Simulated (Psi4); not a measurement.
# AlFH3Sb (SMILES [F][AlH][SbH2]) at wB97X/def2-SVP (core potential)

What is the energy change on altering one bond length of AlFH3Sb at wB97X/def2-SVP (core potential)? 

The calculation is run with Psi4 1.11.

## Step 1: The system as given

AlFH3Sb has 6 atoms, charge 0, and is taken as a singlet. SMILES: `[F][AlH][SbH2]`. The coordinates come from a PBE0-D4/def2-TZVP relaxation.

Bond lengths: F1–Al2 1.653 Å, Al2–Sb3 2.636 Å, Al2–H4 1.582 Å, Sb3–H5 1.710 Å, Sb3–H6 1.709 Å. Angles: F1–Al2–Sb3 116.3°, F1–Al2–H4 116.4°, Sb3–Al2–H4 127.3°, Al2–Sb3–H5 88.3°, Al2–Sb3–H6 87.8°, H5–Sb3–H6 91.6°.

## Step 2: Energy and forces at wB97X/def2-SVP (core potential)

The input, run.py:

```python
import psi4

psi4.set_memory(1600000000)
psi4.set_num_threads(1)
psi4.core.set_output_file('alfh3sb.out', False)

geom = psi4.geometry("""
0 1
F
Al 1 1.652973
Sb 2 2.636097 1 116.30227
H 2 1.58159 1 116.37019 3 177.39073
H 3 1.709931 2 88.34004 4 36.8447
H 3 1.708777 5 91.59395 2 -87.73794
symmetry c1
no_reorient
no_com
""")

psi4.set_options({
    'puream': True,
    'e_convergence': 1e-09,
    'd_convergence': 1e-08,
    'scf_type': 'pk',
    'dft_radial_points': 99,
    'dft_spherical_points': 590,
})

E, wfn = psi4.gradient('wb97x/def2-SVP', return_wfn=True)
print('gradient / Eh bohr^-1')
print(E.np.round(6))
print(f'energy = {wfn.energy():.10f} Eh')
```

Started as:

```bash
python run.py
```

alfh3sb.out:

```text
gradient() will perform analytic gradient computation.

   => Loading Basis Set <=

    Name: DEF2-SVP
    Role: ORBITAL
    Keyword: BASIS

    !!!  WARNING: ECP capability is in beta. Please check occupations closely.  !!!

         ---------------------------------------------------------
                                   SCF
                              RKS Reference
                        1 Threads,   1525 MiB Core
         ---------------------------------------------------------

  ==> Geometry <==

    Molecular point group: c1
    Full point group: C1

    Geometry (in Angstrom), charge = 0, multiplicity = 1:

[... 148 lines left out ...]
   @RKS iter SAD:  -581.67692416717875   -5.81677e+02   0.00000e+00
[... 3 lines left out ...]
   @RKS iter   4:  -584.24378468637485   -1.47858e-03   1.56211e-04 ADIIS/DIIS
[... 3 lines left out ...]
   @RKS iter   8:  -584.24396150456403   -7.83365e-08   3.80241e-07 DIIS
[... 3 lines left out ...]
  Energy and wave function converged.
[... 37 lines left out ...]
    One-Electron Energy =               -1213.5568053685149152
[... 3 lines left out ...]
    VV10 Nonlocal Energy =                  0.0000000000000000
[... 17 lines left out ...]
 Dipole Z            :         31.8891853          -31.4196284            0.4695568
[... 84 lines left out ...]
   => Molecular Quadrature <=

    Radial Scheme          =       TREUTLER
    Pruning Scheme         =           NONE
    Nuclear Scheme         =       TREUTLER

    Blocking Scheme        =         OCTREE
    BS radius alpha        =              1
    Pruning alpha          =              1
    Radial Points          =             99
    Spherical Points       =            590
    Total Points           =         332776
    Total Blocks           =           2459
    Max Points             =            256
    Max Functions          =             72
    Weights Tolerance      =       1.00E-15

  -Total Gradient:
     Atom            X                  Y                   Z
    ------   -----------------  -----------------  -----------------
       1        0.000287885374    -0.000436272369     0.010339732799
       2       -0.001331891384     0.001172636955    -0.010562699495
       3       -0.000029029480    -0.002280964709     0.000782885846
       4        0.000331976850     0.000522448131     0.000330016960
       5        0.000319843493     0.000192797759    -0.001178305109
       6        0.000607329031     0.000807401190     0.000487116228

	total time  =          6 seconds =       0.10 minutes
```

Standard output:

```text
gradient / Eh bohr^-1
[[ 2.8800e-04 -4.3600e-04  1.0340e-02]
 [-1.3320e-03  1.1730e-03 -1.0563e-02]
 [-2.9000e-05 -2.2810e-03  7.8300e-04]
 [ 3.3200e-04  5.2200e-04  3.3000e-04]
 [ 3.2000e-04  1.9300e-04 -1.1780e-03]
 [ 6.0700e-04  8.0700e-04  4.8700e-04]]
energy = -584.2439615067 Eh
```

It took 17 s on 1 thread of Intel Xeon Platinum 8488C (Sapphire Rapids), shared host; peak memory 0.84 GiB.

## Step 3: The distorted shape at the same level

The input, input.inp:

```
memory 1600 MB

molecule {
  0 1
  F     -0.907634    -1.023262     2.351853
  Al    -0.129134    -0.430162     1.019753
  Sb     1.486866     1.612838     1.424353
  H     -0.594800    -1.800700    -1.431700
  H      1.049066     2.201138    -0.120347
  H      0.172566     2.422038     2.157653
  symmetry c1
}

set {
  reference rks
  puream true
  e_convergence 1e-09
  d_convergence 1e-08
  scf_type pk
  dft_radial_points 99
  dft_spherical_points 590
}

result, w = gradient('wb97x/def2-SVP', return_wfn=True)
oeprop(w, 'LOWDIN_CHARGES', 'WIBERG_LOWDIN_INDICES', 'DIPOLE')
```

Started as:

```bash
psi4 -n 1 input.inp input.out
```

input.out:

```text
Psi4 1.11 release

gradient() will perform analytic gradient computation.

   => Loading Basis Set <=

    Name: DEF2-SVP
    Role: ORBITAL
    Keyword: BASIS

    !!!  WARNING: ECP capability is in beta. Please check occupations closely.  !!!

         ---------------------------------------------------------
                                   SCF
                              RKS Reference
                        1 Threads,   1525 MiB Core
         ---------------------------------------------------------

  ==> Geometry <==

    Molecular point group: c1
    Full point group: C1

    Geometry (in Angstrom), charge = 0, multiplicity = 1:

[... 146 lines left out ...]
                        Total Energy        Delta E     RMS |[F,P]|
[... 5 lines left out ...]
   @RKS iter   4:  -584.12952505880355   -1.52753e-03   1.60338e-04 ADIIS/DIIS
[... 4 lines left out ...]
   @RKS iter   9:  -584.12971876048721   -9.38644e-09   3.16846e-07 DIIS
[... 30 lines left out ...]
    Final Occupation by Irrep:
[... 12 lines left out ...]
    DFT Exchange-Correlation Energy =     -35.6235929645149696
[... 18 lines left out ...]
 Dipole Y            :         42.5908973          -41.5830138            1.0078836
[... 126 lines left out ...]
 Dipole Z            :          3.2620017           -2.7015019            0.5604998
[... 16 lines left out ...]
  Irrep: 1 Size: 6 x 6

                 1                   2                   3                   4                   5

    1     0.00000000000000     1.33178599134275     0.02741074914945     0.02929493733502     0.00214983016174
    2     1.33178599134275     0.00000000000000     1.10408467048244     0.83460844670665     0.03885858239527
    3     0.02741074914945     1.10408467048244     0.00000000000000     0.09171138972310     1.00570203404941
    4     0.02929493733502     0.83460844670665     0.09171138972310     0.00000000000000     0.00130013668810
    5     0.00214983016174     0.03885858239527     1.00570203404941     0.00130013668810     0.00000000000000
    6     0.00194082241748     0.04027066743940     1.00255639807522     0.00378616397392     0.00811302427136

                 6

    1     0.00194082241748
    2     0.04027066743940
    3     1.00255639807522
    4     0.00378616397392
    5     0.00811302427136
    6     0.00000000000000

  Atomic Valences:

 #  #
 Irrep: 1
      1:    1.392582330406438
      2:    3.349608358366508
      3:    3.231465241479624
      4:    0.960701074426783
      5:    1.056123607565875
      6:    1.056667076177375

    Psi4 run time: 0:00:16.04
```

Run time: 17 s. Hardware: 1 thread of Intel Xeon Platinum 8488C (Sapphire Rapids), shared host; peak memory 0.82 GiB.

## Step 4: Results

At wB97X/def2-SVP (core potential):

| quantity | value |
| --- | --- |
| first shape: total energy | -584.24396 Eh |
| first shape: dipole moment | 1.20 D |
| first shape: HOMO energy | -9.19 eV |
| first shape: LUMO energy | 0.59 eV |
| first shape: HOMO–LUMO gap | 9.78 eV |
| first shape: largest force on an atom | 0.551 eV/Å |
| distorted shape: total energy | -584.12972 Eh |
| distorted shape: dipole moment | 3.40 D |
| distorted shape: HOMO energy | -8.40 eV |
| distorted shape: LUMO energy | -1.01 eV |
| distorted shape: HOMO–LUMO gap | 7.39 eV |
| distorted shape: largest force on an atom | 2.423 eV/Å |
| energy change with the Al2–H4 bond stretched from 1.582 to 2.847 Å | 3.109 eV |

**Reading.** One bond (distorted shape) is far stretched, which a spin-restricted single reference describes badly; a broken-symmetry solution may lie lower. With the Al2–H4 bond stretched from 1.582 to 2.847 Å the energy rises by 3.11 eV (300 kJ/mol). The first shape isn't relaxed at this level, so the change isn't measured from a minimum. A restricted reference can't describe the breaking bond well at this length. The largest force (first shape) is 0.55 eV/Å: the shape isn't a stationary point for this species at this level.
